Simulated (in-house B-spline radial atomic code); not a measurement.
**Mc⁵⁸⁺: excited configurations**

How much energy does it take to promote electrons of Mc⁵⁸⁺ to other shells? Each configuration is solved by itself and compared with the reference.

Program: in-house B-spline radial atomic code version 1. Level of theory: Dirac-Hartree-Fock, average of configuration, Fermi nucleus, basis-set limit. These are calculated values, not measurements, unless marked.

### Step 1. What is computed

```
element       : moscovium (Z = 115)
charge        : +58
electrons     : 57
configuration : [Kr] 4d10 4f11
Hamiltonian   : Dirac-Coulomb
nucleus       : Fermi, rms radius 6.104 fm
```

The outer shells:

[Kr] 4d10 4f11
```
[Kr] core
4d [↑↓][↑↓][↑↓][↑↓][↑↓]
4f [↑↓][↑↓][↑↓][↑↓][↑ ][↑ ][↑ ]
```

The boxes draw the filling by Hund's rule, which heavy ions in jj coupling don't follow; these runs average over all states of the configuration.

The configuration is taken from the isoelectronic series, and need not be the lowest at this charge.

Input settings:

```ini
Z = 115
electrons = 57.0
configuration = [Kr] 4d10 4f11
hamiltonian = dirac
method = hf
spin_polarised = False
nucleus = fermi
rms_radius = 6.103572572549927
mass_number = 290
atomic_mass = 290.196235
speed_of_light = 137.035999084
```

This reference run was done before. Its total energy is -48644.251084 hartree, and its levels are (the highest eight at most):

| orbital | occupation | energy (eV) | <r> (bohr) |
| --- | --- | --- | --- |
| 3d5/2 | 6 | -9399.09 | 0.1067 |
| 4s1/2 | 2 | -5957.47 | 0.2142 |
| 4p1/2 | 2 | -5702.50 | 0.2090 |
| 4p3/2 | 4 | -4745.55 | 0.2484 |
| 4d3/2 | 4 | -4349.83 | 0.2378 |
| 4d5/2 | 6 | -4194.15 | 0.2480 |
| 4f5/2 | 4.71429 | -3703.31 | 0.2242 |
| 4f7/2 | 6.28571 | -3655.76 | 0.2288 |

### Step 2. Run with [Kr] 4d9 4f11 8g1

The settings differ from step 1 so:

```diff
@@ -2,3 +2,3 @@
 electrons = 57.0
-configuration = [Kr] 4d10 4f11
+configuration = [Kr] 4d9 4f11 8g1
 hamiltonian = dirac
```

The program writes no log. Results of the run, from its result record (rounded, main fields):

```text
{
  "status": "converged",
  "scf [iteration, energy, orbital gradient]": [
    [1, -48298.5299267, 10.3],
    [2, -48504.8904349, 2.28],
    [3, -48514.4058684, 0.866],
    [4, -48515.8510916, 0.33],
    [5, -48516.0896562, 0.0766],
    [6, -48516.1035859, 0.00169],
    [7, -48516.1035909, 1.26e-05],
    [8, -48516.1035909, 3.91e-07]
  ],
  "energy [hartree]": {"total": -48516.1035909, "kinetic": 72353.5559883, "nuclear": -130826.108808, "coulomb": 10542.3672396, "exact_exchange": -585.918010906},
  "breit [hartree]": {"gaunt": 96.11397, "retardation": -9.48709, "frequency_dependence": -2.843166},
  "qed [hartree]": {"uehling": -37.86335, "wichmann_kroll": 2.422924},
  "recoil [hartree]": 0.04347636,
  "orbitals [hartree, bohr; first row names the columns]": [
    ["name", "occ", "eps", "<r>"],
    ["1s1/2", 2.0, -7714.2866, 0.0093167],
    ["2s1/2", 2.0, -1680.5364, 0.038141],
    ["2p1/2", 2.0, -1642.0946, 0.029316],
    ["2p3/2", 4.0, -1176.3844, 0.043221],
    ["3s1/2", 2.0, -530.93181, 0.10127],
    ["3p1/2", 2.0, -512.00691, 0.093293],
    ["3p3/2", 4.0, -397.02189, 0.11757],
    ["3d3/2", 4.0, -367.5035, 0.10019],
    ["3d5/2", 6.0, -348.56557, 0.10669],
    ["4s1/2", 2.0, -221.44506, 0.2137],
    ["4p1/2", 2.0, -212.06141, 0.20846],
    ["4p3/2", 4.0, -176.67862, 0.2476],
    ["4d3/2", 3.6, -162.31239, 0.2368],
    ["4d5/2", 5.4, -156.54419, 0.2468],
    ["4f5/2", 4.7143, -138.58758, 0.223],
    ["4f7/2", 6.2857, -136.82114, 0.22754],
    ["8g7/2", 0.44444, -28.190015, 1.395],
    ["8g9/2", 0.55556, -28.133421, 1.3985]
  ],
  "sum_r [bohr^k]": {"-1": 1138.794, "1": 10.12521, "2": 4.189453},
  "energy_minus_base [hartree]": 128.147493
}
```

Wall time 1.3 s (1 thread, shared host).

energy_minus_base is the energy less that of the reference run.

### Step 3. Run with [Kr] 4d10 4f10 5g1

The settings differ from step 2 so:

```diff
@@ -2,3 +2,3 @@
 electrons = 57.0
-configuration = [Kr] 4d9 4f11 8g1
+configuration = [Kr] 4d10 4f10 5g1
 hamiltonian = dirac
```

Result record:

```text
{
  "status": "converged",
  "scf [iteration, energy, orbital gradient]": [
    [1, -48371.4003215, 9.79],
    [2, -48571.0714126, 2.05],
    [3, -48580.3110678, 0.793],
    [4, -48581.7091059, 0.309],
    [5, -48581.9395998, 0.069],
    [6, -48581.9530003, 0.00133],
    [7, -48581.9530037, 6.19e-06],
    [8, -48581.9530037, 2.57e-07]
  ],
  "energy [hartree]": {"total": -48581.9530037, "kinetic": 72425.9161356, "nuclear": -131044.81874, "coulomb": 10625.2562864, "exact_exchange": -588.306686088},
  "breit [hartree]": {"gaunt": 96.25352, "retardation": -9.509406, "frequency_dependence": -2.845093},
  "qed [hartree]": {"uehling": -37.86126, "wichmann_kroll": 2.422795},
  "recoil [hartree]": 0.04351861,
  "orbitals [hartree, bohr; first row names the columns]": [
    ["name", "occ", "eps", "<r>"],
    ["1s1/2", 2.0, -7712.3701, 0.0093167],
    ["2s1/2", 2.0, -1678.7535, 0.038145],
    ["2p1/2", 2.0, -1640.2644, 0.029319],
    ["2p3/2", 4.0, -1174.6507, 0.043229],
    ["3s1/2", 2.0, -529.53899, 0.10128],
    ["3p1/2", 2.0, -510.57947, 0.093312],
    ["3p3/2", 4.0, -395.64539, 0.11759],
    ["3d3/2", 4.0, -366.08649, 0.10011],
    ["3d5/2", 6.0, -347.16995, 0.10659],
    ["4s1/2", 2.0, -220.13331, 0.21371],
    ["4p1/2", 2.0, -210.78068, 0.20849],
    ["4p3/2", 4.0, -175.39575, 0.24765],
    ["4d3/2", 4.0, -160.88806, 0.23701],
    ["4d5/2", 6.0, -155.1192, 0.24707],
    ["4f5/2", 4.2857, -137.32062, 0.22307],
    ["4f7/2", 5.7143, -135.55152, 0.22763],
    ["5g7/2", 0.44444, -72.759229, 0.42586],
    ["5g9/2", 0.55556, -72.58986, 0.428]
  ],
  "sum_r [bohr^k]": {"-1": 1140.696, "1": 9.175399, "2": 2.190484},
  "energy_minus_base [hartree]": 62.2980807
}
```

It took 1 s on 1 thread, shared host.

### Step 4. [Kr] 4d10 4f10 6f1

The settings differ from step 3 so:

```diff
@@ -2,3 +2,3 @@
 electrons = 57.0
-configuration = [Kr] 4d10 4f10 5g1
+configuration = [Kr] 4d10 4f10 6f1
 hamiltonian = dirac
```

Result record:

```text
{
  "status": "converged",
  "scf [iteration, energy, orbital gradient]": [
    [1, -48353.0051829, 9.77],
    [2, -48552.8856926, 2.04],
    [3, -48562.0033089, 0.791],
    [4, -48563.3957337, 0.308],
    [5, -48563.6265019, 0.0693],
    [6, -48563.6398868, 0.00136],
    [7, -48563.63989, 8.27e-06],
    [8, -48563.63989, 2.1e-07]
  ],
  "energy [hartree]": {"total": -48563.63989, "kinetic": 72407.836376, "nuclear": -130966.780212, "coulomb": 10583.116286, "exact_exchange": -587.812340477},
  "breit [hartree]": {"gaunt": 96.26363, "retardation": -9.510773, "frequency_dependence": -2.845063},
  "qed [hartree]": {"uehling": -37.86093, "wichmann_kroll": 2.422774},
  "recoil [hartree]": 0.04350823,
  "orbitals [hartree, bohr; first row names the columns]": [
    ["name", "occ", "eps", "<r>"],
    ["1s1/2", 2.0, -7713.0461, 0.0093167],
    ["2s1/2", 2.0, -1679.4281, 0.038145],
    ["2p1/2", 2.0, -1640.9388, 0.029319],
    ["2p3/2", 4.0, -1175.3266, 0.043229],
    ["3s1/2", 2.0, -530.25825, 0.10129],
    ["3p1/2", 2.0, -511.29198, 0.09332],
    ["3p3/2", 4.0, -396.38516, 0.11761],
    ["3d3/2", 4.0, -366.80808, 0.10013],
    ["3d5/2", 6.0, -347.89786, 0.10661],
    ["4s1/2", 2.0, -220.93122, 0.2137],
    ["4p1/2", 2.0, -211.57512, 0.20847],
    ["4p3/2", 4.0, -176.1791, 0.24757],
    ["4d3/2", 4.0, -161.66706, 0.23692],
    ["4d5/2", 6.0, -155.89382, 0.24695],
    ["4f5/2", 4.2857, -138.09449, 0.22293],
    ["4f7/2", 5.7143, -136.32534, 0.22748],
    ["6f5/2", 0.42857, -54.558949, 0.71034],
    ["6f7/2", 0.57143, -54.188345, 0.71608]
  ],
  "sum_r [bohr^k]": {"-1": 1140.017, "1": 9.459191, "2": 2.565089},
  "energy_minus_base [hartree]": 80.6111944
}
```

Run time: 0.97 s. Hardware: 1 thread, shared host.

Radial density 4πr²n(r) and radial functions P(r) = rR(r):

| r (bohr) | 4πr²n | 4f7/2 | 6f7/2 |
| --- | --- | --- | --- |
| 0.00109 | 95.11 | 0.0000 | 0.0000 |
| 0.00164 | 133.2 | 0.0000 | 0.0000 |
| 0.00246 | 173.8 | 0.0000 | 0.0000 |
| 0.00369 | 206.1 | 0.0000 | 0.0000 |
| 0.00555 | 215.4 | 0.0001 | 0.0001 |
| 0.00835 | 196.4 | 0.0007 | 0.0004 |
| 0.0125 | 176.3 | 0.0030 | 0.0018 |
| 0.0189 | 198.1 | 0.0127 | 0.0078 |
| 0.0283 | 232.3 | 0.0483 | 0.0294 |
| 0.0426 | 204.3 | 0.1671 | 0.1004 |
| 0.0640 | 205.0 | 0.4896 | 0.2854 |
| 0.0962 | 225.0 | 1.1478 | 0.6176 |
| 0.145 | 146.8 | 1.9775 | 0.8315 |
| 0.217 | 156.6 | 2.2124 | 0.2431 |
| 0.327 | 62.77 | 1.3640 | -0.9370 |
| 0.491 | 3.273 | 0.3535 | -0.2408 |
| 0.738 | 2.165 | 0.0242 | 1.4627 |
| 1.11 | 0.3632 | 0.0002 | 0.6107 |
| 1.67 | 0.0005964 | 0.0000 | 0.0251 |
| 2.51 | 1.658e-09 | 0.0000 | 0.0000 |

Clear maxima of the radial density (full grid of the record): 0.0056, 0.028, 0.079, 0.22, 0.74 bohr.

X-ray form factor of the spherical density:

| sinθ/λ (1/Å) | f (electrons) |
| --- | --- |
| 0 | 57.000 |
| 0.1 | 56.812 |
| 0.2 | 56.260 |
| 0.3 | 55.375 |
| 0.4 | 54.206 |
| 0.6 | 51.222 |
| 0.8 | 47.668 |
| 1 | 43.779 |
| 1.4 | 35.644 |
| 1.8 | 28.222 |
| 2.5 | 19.520 |
| 4 | 12.599 |
| 6 | 7.806 |

### Step 5. Run with [Kr] 4d9 4f11 6f1

The settings differ from step 4 so:

```diff
@@ -2,3 +2,3 @@
 electrons = 57.0
-configuration = [Kr] 4d10 4f10 6f1
+configuration = [Kr] 4d9 4f11 6f1
 hamiltonian = dirac
```

Result record:

```text
{
  "status": "converged",
  "scf [iteration, energy, orbital gradient]": [
    [1, -48325.5116009, 10.3],
    [2, -48530.4898325, 2.29],
    [3, -48540.5064533, 0.861],
    [4, -48542.0136126, 0.325],
    [5, -48542.2572034, 0.0781],
    [6, -48542.2723261, 0.00167],
    [7, -48542.2723313, 1.24e-05],
    [8, -48542.2723313, 2.73e-07]
  ],
  "energy [hartree]": {"total": -48542.2723313, "kinetic": 72379.575611, "nuclear": -130921.156082, "coulomb": 10585.477188, "exact_exchange": -586.169048746},
  "breit [hartree]": {"gaunt": 96.13108, "retardation": -9.490922, "frequency_dependence": -2.842832},
  "qed [hartree]": {"uehling": -37.86276, "wichmann_kroll": 2.422886},
  "recoil [hartree]": 0.04348185,
  "orbitals [hartree, bohr; first row names the columns]": [
    ["name", "occ", "eps", "<r>"],
    ["1s1/2", 2.0, -7713.4551, 0.0093167],
    ["2s1/2", 2.0, -1679.6962, 0.038141],
    ["2p1/2", 2.0, -1641.2564, 0.029316],
    ["2p3/2", 4.0, -1175.5436, 0.043221],
    ["3s1/2", 2.0, -530.11677, 0.10128],
    ["3p1/2", 2.0, -511.18753, 0.093299],
    ["3p3/2", 4.0, -396.2233, 0.11759],
    ["3d3/2", 4.0, -366.69148, 0.10021],
    ["3d5/2", 6.0, -347.75804, 0.10671],
    ["4s1/2", 2.0, -220.72145, 0.21375],
    ["4p1/2", 2.0, -211.33427, 0.20852],
    ["4p3/2", 4.0, -175.97813, 0.24769],
    ["4d3/2", 3.6, -161.60435, 0.23691],
    ["4d5/2", 5.4, -155.84242, 0.24693],
    ["4f5/2", 4.7143, -137.86938, 0.22313],
    ["4f7/2", 6.2857, -136.10615, 0.22768],
    ["6f5/2", 0.42857, -54.542065, 0.71059],
    ["6f7/2", 0.57143, -54.170792, 0.71634]
  ],
  "sum_r [bohr^k]": {"-1": 1139.621, "1": 9.445456, "2": 2.557496},
  "energy_minus_base [hartree]": 101.978753
}
```

Wall time 0.87 s (1 thread, shared host).

### Step 6. [Kr] 4d9 4f11 5g1

The settings differ from step 5 so:

```diff
@@ -2,3 +2,3 @@
 electrons = 57.0
-configuration = [Kr] 4d9 4f11 6f1
+configuration = [Kr] 4d9 4f11 5g1
 hamiltonian = dirac
```

Result record:

```text
{
  "status": "converged",
  "scf [iteration, energy, orbital gradient]": [
    [1, -48343.9218985, 10.3],
    [2, -48548.8805292, 2.29],
    [3, -48558.842204, 0.862],
    [4, -48560.332477, 0.326],
    [5, -48560.573767, 0.0773],
    [6, -48560.5884896, 0.00161],
    [7, -48560.5884948, 7.81e-06],
    [8, -48560.5884948, 3.71e-07]
  ],
  "energy [hartree]": {"total": -48560.5884948, "kinetic": 72397.6640516, "nuclear": -130999.159867, "coulomb": 10627.5712061, "exact_exchange": -586.66388542},
  "breit [hartree]": {"gaunt": 96.12189, "retardation": -9.489819, "frequency_dependence": -2.84288},
  "qed [hartree]": {"uehling": -37.86309, "wichmann_kroll": 2.422907},
  "recoil [hartree]": 0.04348009,
  "orbitals [hartree, bohr; first row names the columns]": [
    ["name", "occ", "eps", "<r>"],
    ["1s1/2", 2.0, -7712.7793, 0.0093167],
    ["2s1/2", 2.0, -1679.022, 0.038141],
    ["2p1/2", 2.0, -1640.5824, 0.029316],
    ["2p3/2", 4.0, -1174.8681, 0.043221],
    ["3s1/2", 2.0, -529.39844, 0.10127],
    ["3p1/2", 2.0, -510.4759, 0.093291],
    ["3p3/2", 4.0, -395.48449, 0.11757],
    ["3d3/2", 4.0, -365.97079, 0.10019],
    ["3d5/2", 6.0, -347.03105, 0.10669],
    ["4s1/2", 2.0, -219.92439, 0.21376],
    ["4p1/2", 2.0, -210.5407, 0.20853],
    ["4p3/2", 4.0, -175.19554, 0.24778],
    ["4d3/2", 3.6, -160.82607, 0.23701],
    ["4d5/2", 5.4, -155.06853, 0.24705],
    ["4f5/2", 4.7143, -137.09645, 0.22327],
    ["4f7/2", 6.2857, -135.33325, 0.22783],
    ["5g7/2", 0.44444, -72.744795, 0.42606],
    ["5g9/2", 0.55556, -72.5759, 0.42819]
  ],
  "sum_r [bohr^k]": {"-1": 1140.299, "1": 9.161631, "2": 2.182668},
  "energy_minus_base [hartree]": 83.6625896
}
```

Run time: 0.95 s. Hardware: 1 thread, shared host.

### Step 7. All configurations in order

| net move | configuration | energy above the reference (eV) | largest <r> (bohr) |
| --- | --- | --- | --- |
| 4f → 5g | [Kr] 4d10 4f10 5g1 | 1695.22 | 0.428 |
| 4f → 6f | [Kr] 4d10 4f10 6f1 | 2193.54 | 0.716 |
| 4d → 5g | [Kr] 4d9 4f11 5g1 | 2276.58 | 0.428 |
| 4d → 6f | [Kr] 4d9 4f11 6f1 | 2774.98 | 0.716 |
| 4d → 8g | [Kr] 4d9 4f11 8g1 | 3487.07 | 1.40 |

Quantum defects of the promoted electron, δ = n − ζ/√(−2ε) with ζ = 59 and ε its orbital energy in hartree:

| promotion | δ |
| --- | --- |
| 4f → 5g | 0.106 |
| 4f → 6f | 0.341 |
| 4d → 5g | 0.105 |
| 4d → 6f | 0.340 |
| 4d → 8g | 0.138 |

**Reading.** The energies run from 1695.22 eV (4f → 5g) to 3487.07 eV (4d → 8g). Two partly filled shells share a symmetry and can mix in the average, which may lower the energy, for: 4f → 6f; 4d → 6f. These are averages over configurations, without correlation, not spectroscopic levels.
